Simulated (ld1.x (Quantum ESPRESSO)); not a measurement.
# How the radius of the p waves shapes a TM semilocal potential for Fe

One potential is built and tested. Then the radius of the p waves is changed, to learn what it costs or gains.

The numbers are computed with ld1.x (Quantum ESPRESSO) 7.5 (PBEsol, scalar-relativistic, spin-unpolarised reference atom).

1 further run of the same task is left out (it didn't finish).

## Step 1: Settings

The settings as typed:

```json
{
 "element": "iron (Fe, Z = 26)",
 "type": "norm-conserving Troullier–Martins (semilocal form)",
 "frozen core": "[Ar]",
 "valence charge": "8",
 "reference configuration": "3d6 4s2 4p0",
 "partial waves": "4p (bound, empty): rc 2.20 bohr; 3d (bound): rc 1.20 bohr; 4s (bound): rc 1.80 bohr",
 "local potential": "the s channel",
 "core correction": "not asked for"
}
```

The outer shells as boxes (Hund's rule for the drawing; the calculation is spin-unpolarised):

```
[Ar] core
3d [↑↓][↑ ][↑ ][↑ ][↑ ]
4s [↑↓]
4p [  ][  ][  ]
```

An earlier all-electron run gives the scale for the radii.

All-electron outer shells of the reference configuration (PBEsol, scalar-relativistic, ld1.x):

```json
{"shell": "3s", "level (eV)": "-93.77", "outermost node (bohr)": "0.33", "outermost maximum (bohr)": "0.70"}
{"shell": "3p", "level (eV)": "-59.92", "outermost node (bohr)": "0.30", "outermost maximum (bohr)": "0.72"}
{"shell": "3d", "level (eV)": "-7.53", "outermost node (bohr)": "–", "outermost maximum (bohr)": "0.71"}
{"shell": "4s", "level (eV)": "-5.31", "outermost node (bohr)": "1.00", "outermost maximum (bohr)": "2.41"}
{"shell": "4p", "level (eV)": "-1.30", "outermost node (bohr)": "1.10", "outermost maximum (bohr)": "3.29"}
```

## Step 2: Generation of the first potential

Fe.in reads:

```
 &input
   title='Fe', zed=26., rel=1, dft='PBESOL', iswitch=3,
   config='[Ar] 3d6 4s2 4p0',
   nld=3, rlderiv=2.40, eminld=-3.0, emaxld=5.0, deld=0.02
 /
 &inputp
   pseudotype=1, tm=.true., lloc=0,
   nlcc=.false.,
   file_pseudopw='Fe.pp', file_wfcaegen='ae.wfc', file_wfcncgen='nc.wfc'
 /
3
4P  2  1   0.00   0.00  2.20  2.20  0.0
3D  3  2   6.00   0.00  1.20  1.20  0.0
4S  1  0   2.00   0.00  1.80  1.80  0.0
 &test
   configts(1)='3d6 4s2 4p0'
 /
```

On the command line:

```bash
ld1.x < Fe.in > Fe.out
```

The output, Fe.out (without the banner and most projector matrices):

```text
     Program LD1 v.7.5
     --------------------------- All-electron run ----------------------------

     Fe
     scalar relativistic calculation

     atomic number is 26.00
     dft =PBESOL   lsd =0 sic =0 latt =0  beta=0.20 tr2=1.0E-14
     Exchange-correlation= PBESOL
                           (   1   4  10   8   0   0   0)
     mesh =1191 r(mesh) = 101.18024 a.u. xmin = -7.00 dx = 0.01250
     1 Ry =  13.60569312 eV, c = 137.03599908

     n l     nl                  e(Ry)          e(Ha)          e(eV)
     1 0     1S 1( 2.00)      -513.8799      -256.9400     -6991.6928
     2 0     2S 1( 2.00)       -60.1837       -30.0918      -818.8409
     2 1     2P 1( 6.00)       -51.3016       -25.6508      -697.9943
     3 0     3S 1( 2.00)        -6.8917        -3.4458       -93.7661
     3 1     3P 1( 6.00)        -4.4043        -2.2022       -59.9241
     3 2     3D 1( 6.00)        -0.5534        -0.2767        -7.5291
     4 0     4S 1( 2.00)        -0.3903        -0.1952        -5.3104
     4 1     4P 1( 0.00)        -0.0955        -0.0477        -1.2992

     final scf error:  3.2E-15 reached in  33 iterations

     Etot =   -2542.526533 Ry,   -1271.263267 Ha,  -34592.835771 eV

     Ekin =    2572.635545 Ry,    1286.317773 Ha,   35002.489744 eV
     Encl =   -6082.404145 Ry,   -3041.202072 Ha,  -82755.324243 eV
     Eh   =    1075.906622 Ry,     537.953311 Ha,   14638.455326 eV
     Exc  =    -108.664556 Ry,     -54.332278 Ha,   -1478.456598 eV

     normalization and overlap integrals

     s(1S/1S) =  1.000000  <r> =   0.0585  <r2> =    0.0046  r(max) =   0.0385
     s(2S/2S) =  1.000000  <r> =   0.2672  <r2> =    0.0843  r(max) =   0.2213
     s(2P/2P) =  1.000000  <r> =   0.2357  <r2> =    0.0683  r(max) =   0.1790
     s(3S/3S) =  1.000000  <r> =   0.8113  <r2> =    0.7603  r(max) =   0.6990
     s(3P/3P) =  1.000000  <r> =   0.8582  <r2> =    0.8698  r(max) =   0.7167
     s(3D/3D) =  1.000000  <r> =   1.1413  <r2> =    1.7660  r(max) =   0.7078
     s(4S/4S) =  1.000000  <r> =   2.9755  <r2> =   10.3099  r(max) =   2.4095
     s(4P/4P) =  1.000000  <r> =   4.4149  <r2> =   23.5862  r(max) =   3.2933

     ------------------------ End of All-electron run ------------------------

     --------------------- Generating NC pseudopotential ---------------------

      Generating local pot.: lloc=0, matching radius rcloc =   1.8000

      Wfc   4P  rcut= 2.208  Using Troullier-Martins method

      Wfc   3D  rcut= 1.212  Using Troullier-Martins method

     ------------------- End of pseudopotential generation -------------------

     [... the all-electron block is printed once more ...]


     Computing logarithmic derivative in   2.39450
     Message from routine run_pseudo:
     Warning: convergence not achieved
     Computing logarithmic derivative in   2.39450
     Computing the partial wave expansion
       no projector for channel:   0
     R is outside the sphere for l=    1 j= 0.00
     R is outside the sphere for l=    2 j= 0.00

     ---------------------- Testing the pseudopotential ----------------------

     Fe
     scalar relativistic calculation

     atomic number is 26.00   valence charge is  8.00
     dft =PBESOL   lsd =0 sic =0 latt =0  beta=0.20 tr2=1.0E-14
     mesh =1191 r(mesh) = 101.18024 xmin = -7.00 dx = 0.01250

     n l     nl             e AE (Ry)        e PS (Ry)    De AE-PS (Ry)
     3 2     3D   1( 6.00)       -0.55338       -0.55339        0.00000
     1 0     4S   1( 2.00)       -0.39031       -0.39031       -0.00000
     2 1     4P   1( 0.00)       -0.09549       -0.09549       -0.00000

     eps = 8.7E-12  iter =201

     Etot =   -2542.526533 Ry,   -1271.263267 Ha,  -34592.835771 eV
     Etotps =   -41.472258 Ry,     -20.736129 Ha,    -564.258813 eV

     Ekin =      73.894746 Ry,      36.947373 Ha,    1005.389243 eV
     Encl =     -68.850752 Ry,     -34.425376 Ha,    -936.762201 eV
     Ehrt =      39.777251 Ry,      19.888625 Ha,     541.197064 eV
     Ecxc =      -7.921110 Ry,      -3.960555 Ha,    -107.772195 eV
     Epseu=     -78.372393 Ry,     -39.186196 Ha,   -1066.310724 eV

     ---------------------- End of pseudopotential test ----------------------
```

Run time: 2.8 s. Hardware: 1 thread, shared host. This counts the later configuration tests of the new file too.

All-electron and pseudo partial waves u(r) = r·R(r), from the program's wave files:

| r (bohr) | 4s AE | 4s PS |
| --- | --- | --- |
| 0.110 | 0.0889 | 0.0220 |
| 0.220 | 0.1454 | 0.0439 |
| 0.330 | -0.0189 | 0.0656 |
| 0.440 | -0.1822 | 0.0869 |
| 0.550 | -0.2644 | 0.1080 |
| 0.660 | -0.2648 | 0.1293 |
| 0.770 | -0.2076 | 0.1514 |
| 0.880 | -0.1177 | 0.1756 |
| 0.990 | -0.0140 | 0.2033 |
| 1.100 | 0.0914 | 0.2362 |
| 1.210 | 0.1910 | 0.2757 |
| 1.320 | 0.2811 | 0.3225 |
| 1.430 | 0.3597 | 0.3752 |
| 1.540 | 0.4267 | 0.4304 |
| 1.650 | 0.4823 | 0.4826 |
| 1.760 | 0.5274 | 0.5274 |
| 1.870 | 0.5628 | 0.5628 |
| 1.980 | 0.5896 | 0.5896 |
| 2.090 | 0.6089 | 0.6089 |
| 2.200 | 0.6215 | 0.6215 |
| 2.310 | 0.6284 | 0.6284 |
| 2.420 | 0.6302 | 0.6302 |
| 2.530 | 0.6277 | 0.6277 |
| 2.640 | 0.6216 | 0.6216 |
| 2.750 | 0.6124 | 0.6124 |
| 2.860 | 0.6007 | 0.6007 |

## Step 3: Configuration tests

Fe.test.in reads:

```
 &input
   title='Fe', zed=26., rel=1, dft='PBESOL', iswitch=2,
   config='[Ar] 3d6 4s2 4p0'
 /
 &test
   file_pseudo='Fe.pp', nconf=8,
   configts(1)='3d6 4s2 4p0',
   configts(2)='3d6 4s1 4p0',
   configts(3)='3d6 4s0 4p0',
   configts(4)='3d5 4s0 4p0',
   configts(5)='3d4 4s0 4p0',
   configts(6)='3d5 4s2 4p0',
   configts(7)='3d7 4s0 4p0',
   configts(8)='3d5 4s2 4p1'
 /
```

On the command line:

```bash
ld1.x < Fe.test.in > Fe.test.out
```

Fe.test.out, the pseudopotential blocks, each with the warnings that came before it:

```text
     Warning: convergence not achieved
     ---------------------- Testing the pseudopotential ----------------------

     Fe
     scalar relativistic calculation

     atomic number is 26.00   valence charge is  8.00
     dft =PBESOL   lsd =0 sic =0 latt =0  beta=0.20 tr2=1.0E-14
     mesh =1191 r(mesh) = 101.18024 xmin = -7.00 dx = 0.01250

     n l     nl             e AE (Ry)        e PS (Ry)    De AE-PS (Ry)
     3 2     3D   1( 6.00)       -0.55338       -0.55339        0.00000
     1 0     4S   1( 2.00)       -0.39031       -0.39031       -0.00000
     2 1     4P   1( 0.00)       -0.09549       -0.09549       -0.00000

     eps = 5.0E-13  iter =201

     Etot =   -2542.526533 Ry,   -1271.263267 Ha,  -34592.835771 eV
     Etotps =   -41.472258 Ry,     -20.736129 Ha,    -564.258813 eV

     Ekin =      73.894746 Ry,      36.947373 Ha,    1005.389243 eV
     Encl =     -68.850752 Ry,     -34.425376 Ha,    -936.762201 eV
     Ehrt =      39.777251 Ry,      19.888625 Ha,     541.197064 eV
     Ecxc =      -7.921110 Ry,      -3.960555 Ha,    -107.772195 eV
     Epseu=     -78.372393 Ry,     -39.186196 Ha,   -1066.310724 eV

     ---------------------- End of pseudopotential test ----------------------

     Warning: convergence not achieved
     ---------------------- Testing the pseudopotential ----------------------

     Fe
     scalar relativistic calculation

     atomic number is 26.00   valence charge is  8.00
     dft =PBESOL   lsd =0 sic =0 latt =0  beta=0.20 tr2=1.0E-14
     mesh =1191 r(mesh) = 101.18024 xmin = -7.00 dx = 0.01250

     n l     nl             e AE (Ry)        e PS (Ry)    De AE-PS (Ry)
     3 2     3D   1( 6.00)       -1.17477       -1.17046       -0.00431
     1 0     4S   1( 1.00)       -0.90596       -0.90615        0.00019
     2 1     4P   1( 0.00)       -0.53612       -0.53678        0.00066

     eps = 1.4E-12  iter =201

     Etot =   -2541.883795 Ry,   -1270.941898 Ha,  -34584.090871 eV
     Etotps =   -40.829290 Ry,     -20.414645 Ha,    -555.510788 eV
     dEtot_ae =       0.642738 Ry
     dEtot_ps =       0.642968 Ry,   Delta E=      -0.000230 Ry

     Ekin =      74.694818 Ry,      37.347409 Ha,    1016.274766 eV
     Encl =     -63.675913 Ry,     -31.837957 Ha,    -866.354936 eV
     Ehrt =      35.188845 Ry,      17.594422 Ha,     478.768620 eV
     Ecxc =      -7.555062 Ry,      -3.777531 Ha,    -102.791859 eV
     Epseu=     -79.481976 Ry,     -39.740988 Ha,   -1081.407379 eV

     ---------------------- End of pseudopotential test ----------------------

     ---------------------- Testing the pseudopotential ----------------------

     Fe
     scalar relativistic calculation

     atomic number is 26.00   valence charge is  8.00
     dft =PBESOL   lsd =0 sic =0 latt =0  beta=0.20 tr2=1.0E-14
     mesh =1191 r(mesh) = 101.18024 xmin = -7.00 dx = 0.01250

     n l     nl             e AE (Ry)        e PS (Ry)    De AE-PS (Ry)
     3 2     3D   1( 6.00)       -1.88776       -1.87493       -0.01283  !
     1 0     4S   1( 0.00)       -1.46946       -1.46351       -0.00595  !
     2 1     4P   1( 0.00)       -1.03466       -1.03183       -0.00284

     eps = 1.4E-16  iter = 12

     Etot =   -2540.699320 Ry,   -1270.349660 Ha,  -34567.975261 eV
     Etotps =   -39.646388 Ry,     -19.823194 Ha,    -539.416585 eV
     dEtot_ae =       1.827214 Ry
     dEtot_ps =       1.825870 Ry,   Delta E=       0.001344 Ry

     Ekin =      75.892336 Ry,      37.946168 Ha,    1032.567834 eV
     Encl =     -57.741777 Ry,     -28.870888 Ha,    -785.616898 eV
     Ehrt =      30.569641 Ry,      15.284820 Ha,     415.921148 eV
     Ecxc =      -7.197849 Ry,      -3.598925 Ha,     -97.931731 eV
     Epseu=     -81.168738 Ry,     -40.584369 Ha,   -1104.356939 eV

     ---------------------- End of pseudopotential test ----------------------

     ---------------------- Testing the pseudopotential ----------------------

     Fe
     scalar relativistic calculation

     atomic number is 26.00   valence charge is  8.00
     dft =PBESOL   lsd =0 sic =0 latt =0  beta=0.20 tr2=1.0E-14
     mesh =1191 r(mesh) = 101.18024 xmin = -7.00 dx = 0.01250

     n l     nl             e AE (Ry)        e PS (Ry)    De AE-PS (Ry)
     3 2     3D   1( 5.00)       -3.17346       -3.18687        0.01342  !
     1 0     4S   1( 0.00)       -2.27969       -2.26571       -0.01399  !
     2 1     4P   1( 0.00)       -1.75335       -1.74117       -0.01218  !

     eps = 6.9E-15  iter = 10

     Etot =   -2538.186606 Ry,   -1269.093303 Ha,  -34533.788044 eV
     Etotps =   -37.135925 Ry,     -18.567963 Ha,    -505.260006 eV
     dEtot_ae =       4.339928 Ry
     dEtot_ps =       4.336332 Ry,   Delta E=       0.003596 Ry

     Ekin =      70.271875 Ry,      35.135937 Ha,     956.097565 eV
     Encl =     -49.344383 Ry,     -24.672192 Ha,    -671.364535 eV
     Ehrt =      23.047789 Ry,      11.523894 Ha,     313.581141 eV
     Ecxc =      -6.152324 Ry,      -3.076162 Ha,     -83.706632 eV
     Epseu=     -74.958882 Ry,     -37.479441 Ha,   -1019.867545 eV

     ---------------------- End of pseudopotential test ----------------------

     ---------------------- Testing the pseudopotential ----------------------

     Fe
     scalar relativistic calculation

     atomic number is 26.00   valence charge is  8.00
     dft =PBESOL   lsd =0 sic =0 latt =0  beta=0.20 tr2=1.0E-14
     mesh =1191 r(mesh) = 101.18024 xmin = -7.00 dx = 0.01250

     n l     nl             e AE (Ry)        e PS (Ry)    De AE-PS (Ry)
     3 2     3D   1( 4.00)       -4.65504       -4.72227        0.06723  !
     1 0     4S   1( 0.00)       -3.19327       -3.19672        0.00345
     2 1     4P   1( 0.00)       -2.58439       -2.57685       -0.00754  !

     eps = 1.3E-15  iter = 12

     Etot =   -2534.287505 Ry,   -1267.143752 Ha,  -34480.738072 eV
     Etotps =   -33.198134 Ry,     -16.599067 Ha,    -451.683623 eV
     dEtot_ae =       8.239029 Ry
     dEtot_ps =       8.274124 Ry,   Delta E=      -0.035095 Ry

     Ekin =      61.674726 Ry,      30.837363 Ha,     839.127392 eV
     Encl =     -40.309353 Ry,     -20.154676 Ha,    -548.436683 eV
     Ehrt =      15.775006 Ry,       7.887503 Ha,     214.629897 eV
     Ecxc =      -4.923907 Ry,      -2.461953 Ha,     -66.993166 eV
     Epseu=     -65.414606 Ry,     -32.707303 Ha,    -890.011061 eV

     ---------------------- End of pseudopotential test ----------------------

     Warning: convergence not achieved
     ---------------------- Testing the pseudopotential ----------------------

     Fe
     scalar relativistic calculation

     atomic number is 26.00   valence charge is  8.00
     dft =PBESOL   lsd =0 sic =0 latt =0  beta=0.20 tr2=1.0E-14
     mesh =1191 r(mesh) = 101.18024 xmin = -7.00 dx = 0.01250

     n l     nl             e AE (Ry)        e PS (Ry)    De AE-PS (Ry)
     3 2     3D   1( 5.00)       -1.58458       -1.60228        0.01770  !
     1 0     4S   1( 2.00)       -1.03486       -1.03079       -0.00406
     2 1     4P   1( 0.00)       -0.62423       -0.61920       -0.00504  !

     eps = 1.6E-13  iter =201

     Etot =   -2541.480352 Ry,   -1270.740176 Ha,  -34578.601748 eV
     Etotps =   -40.418152 Ry,     -20.209076 Ha,    -549.916967 eV
     dEtot_ae =       1.046181 Ry
     dEtot_ps =       1.054106 Ry,   Delta E=      -0.007925 Ry

     Ekin =      68.611794 Ry,      34.305897 Ha,     933.511020 eV
     Encl =     -62.054828 Ry,     -31.027414 Ha,    -844.298946 eV
     Ehrt =      32.476519 Ry,      16.238259 Ha,     441.865546 eV
     Ecxc =      -7.042473 Ry,      -3.521237 Ha,     -95.817729 eV
     Epseu=     -72.409163 Ry,     -36.204582 Ha,    -985.176858 eV

     ---------------------- End of pseudopotential test ----------------------

     ---------------------- Testing the pseudopotential ----------------------

     Fe
     scalar relativistic calculation

     atomic number is 26.00   valence charge is  8.00
     dft =PBESOL   lsd =0 sic =0 latt =0  beta=0.20 tr2=1.0E-14
     mesh =1191 r(mesh) = 101.18024 xmin = -7.00 dx = 0.01250

     n l     nl             e AE (Ry)        e PS (Ry)    De AE-PS (Ry)
     3 2     3D   1( 7.00)       -0.84291       -0.83192       -0.01099  !
     1 0     4S   1( 0.00)       -0.78389       -0.79016        0.00628  !
     2 1     4P   1( 0.00)       -0.44991       -0.45575        0.00584  !

     eps = 4.1E-16  iter = 12

     Etot =   -2542.041982 Ry,   -1271.020991 Ha,  -34586.243109 eV
     Etotps =   -40.975335 Ry,     -20.487667 Ha,    -557.497830 eV
     dEtot_ae =       0.484552 Ry
     dEtot_ps =       0.496923 Ry,   Delta E=      -0.012371 Ry

     Ekin =      78.751198 Ry,      39.375599 Ha,    1071.464627 eV
     Encl =     -65.164264 Ry,     -32.582132 Ha,    -886.604974 eV
     Ehrt =      37.574952 Ry,      18.787476 Ha,     511.233272 eV
     Ecxc =      -7.992005 Ry,      -3.996002 Ha,    -108.736764 eV
     Epseu=     -84.145216 Ry,     -42.072608 Ha,   -1144.853991 eV

     ---------------------- End of pseudopotential test ----------------------

     Warning: convergence not achieved
     ---------------------- Testing the pseudopotential ----------------------

     Fe
     scalar relativistic calculation

     atomic number is 26.00   valence charge is  8.00
     dft =PBESOL   lsd =0 sic =0 latt =0  beta=0.20 tr2=1.0E-14
     mesh =1191 r(mesh) = 101.18024 xmin = -7.00 dx = 0.01250

     n l     nl             e AE (Ry)        e PS (Ry)    De AE-PS (Ry)
     3 2     3D   1( 5.00)       -1.03734       -1.06243        0.02509  !
     1 0     4S   1( 2.00)       -0.55110       -0.54882       -0.00229
     2 1     4P   1( 1.00)       -0.19264       -0.18989       -0.00275

     eps = 2.4E-12  iter =201

     Etot =   -2541.881497 Ry,   -1270.940748 Ha,  -34584.059598 eV
     Etotps =   -40.815263 Ry,     -20.407631 Ha,    -555.319942 eV
     dEtot_ae =       0.645037 Ry
     dEtot_ps =       0.656995 Ry,   Delta E=      -0.011958 Ry

     Ekin =      68.764271 Ry,      34.382136 Ha,     935.585570 eV
     Encl =     -66.444236 Ry,     -33.222118 Ha,    -904.019883 eV
     Ehrt =      36.450139 Ry,      18.225070 Ha,     495.929406 eV
     Ecxc =      -7.372239 Ry,      -3.686120 Ha,    -100.304422 eV
     Epseu=     -72.213198 Ry,     -36.106599 Ha,    -982.510613 eV

     ---------------------- End of pseudopotential test ----------------------
```

Energies count from the reference configuration 3d6 4s2 4p0; the error is all-electron less pseudo. A star marks tests that logged a warning.

```csv
valence configuration,charge,ΔE all-electron (eV),error AE − PS (meV)
3d6 4s1 4p0 *,+1,8.745,-3.1
3d6 4s0 4p0,+2,24.861,+18
3d5 4s0 4p0,+3,59.048,+49
3d4 4s0 4p0,+4,112.098,-477
3d5 4s2 4p0 *,+1,14.234,-108
3d7 4s0 4p0,+1,6.593,-168
3d5 4s2 4p1 *,0,8.776,-163
```

## Step 4: Scattering by logarithmic derivatives

Taken from the files of the generation run. The phase is arctan(r·u′/u) with u = r·R, unwrapped, with energies in Ry. A pole is an energy at which the radial function vanishes at the test radius. The pseudo phase is shifted by a multiple of π to meet the all-electron one at the reference energy. Levels narrower than the energy grid can be missing from the poles. The last column is the largest difference on the grid between −1 and +1 Ry.

```tsv
channel	radius (bohr)	reference (Ry)	poles AE	poles PS	window around the reference with phases within 0.05 rad (Ry)	largest difference near zero (rad)
s	2.39	-0.39	2.24	1.90	below 2.3	0.016
p	2.39	-0.10	3.33	2.76	below 2.4	0.038
d	2.39	-0.55	-0.37	-0.36	below 1.7	0.006
```

Phases (rad) along the scan:

| E (Ry) | p AE | p PS | s AE | s PS |
| --- | --- | --- | --- | --- |
| -3.00 | 1.321 | 1.311 | 1.278 | 1.274 |
| -2.52 | 1.294 | 1.285 | 1.238 | 1.234 |
| -2.04 | 1.258 | 1.251 | 1.178 | 1.174 |
| -1.56 | 1.208 | 1.202 | 1.079 | 1.075 |
| -1.08 | 1.132 | 1.127 | 0.887 | 0.883 |
| -0.60 | 1.001 | 0.998 | 0.419 | 0.418 |
| -0.12 | 0.730 | 0.730 | -0.510 | -0.512 |
| 0.36 | 0.091 | 0.080 | -1.097 | -1.108 |
| 0.84 | -0.748 | -0.786 | -1.333 | -1.349 |
| 1.32 | -1.163 | -1.204 | -1.450 | -1.473 |
| 1.80 | -1.347 | -1.390 | -1.523 | -1.556 |
| 2.28 | -1.448 | -1.496 | -1.575 | -1.624 |
| 2.76 | -1.514 | -1.571 | -1.617 | -1.698 |
| 3.24 | -1.562 | -1.635 | -1.656 | -1.808 |
| 3.72 | -1.602 | -1.702 | -1.695 | -2.090 |
| 4.20 | -1.639 | -1.790 | -1.738 | -3.517 |
| 4.68 | -1.675 | -1.946 | -1.793 | -4.378 |

## Step 5: Cutoff and ghost test in a Bessel basis

A separate test, outside the generator: the pseudo-atom's Hamiltonian at the reference potential is diagonalised in spherical Bessel functions j_l(qr) that vanish at 20 bohr, with q² up to the cutoff.

All-electron valence levels (Ry): 4p -0.0955, 3d -0.5534, 4s -0.3903. The lowest levels of each channel (Ry) by cutoff; the last column sums, over occupied levels, occupation times the distance from the level at 400 Ry. A positive value at high cutoff is not a bound level.

| cutoff (Ry) | p #1 | d #1 | s #1 | Σ f·Δε (mRy) |
| --- | --- | --- | --- | --- |
| 8 | -0.0948 | 0.0151 | -0.3801 | 3432.1 |
| 18 | -0.0952 | 0.0148 | -0.3874 | 3415.7 |
| 30 | -0.0954 | 0.0144 | -0.3893 | 3409.4 |
| 50 | -0.0955 | 0.0005 | -0.3902 | 3324.1 |
| 70 | -0.0955 | -0.2590 | -0.3902 | 1767.4 |
| 110 | -0.0955 | -0.5270 | -0.3903 | 159.3 |
| 140 | -0.0955 | -0.5521 | -0.3903 | 8.7 |
| 160 | -0.0955 | -0.5533 | -0.3903 | 1.4 |
| 200 | -0.0955 | -0.5534 | -0.3903 | 0.9 |
| 260 | -0.0955 | -0.5534 | -0.3903 | 0.4 |
| 400 | -0.0955 | -0.5535 | -0.3903 | 0.0 |

The sum stays within 10 mRy from 140 Ry and within 1 mRy from 200 Ry. The sum leaves out empty levels, which can need more. Ghost test: no level below the all-electron spectrum of its channel (p, d, s tested).

(Part 1 of 2 ends here.)
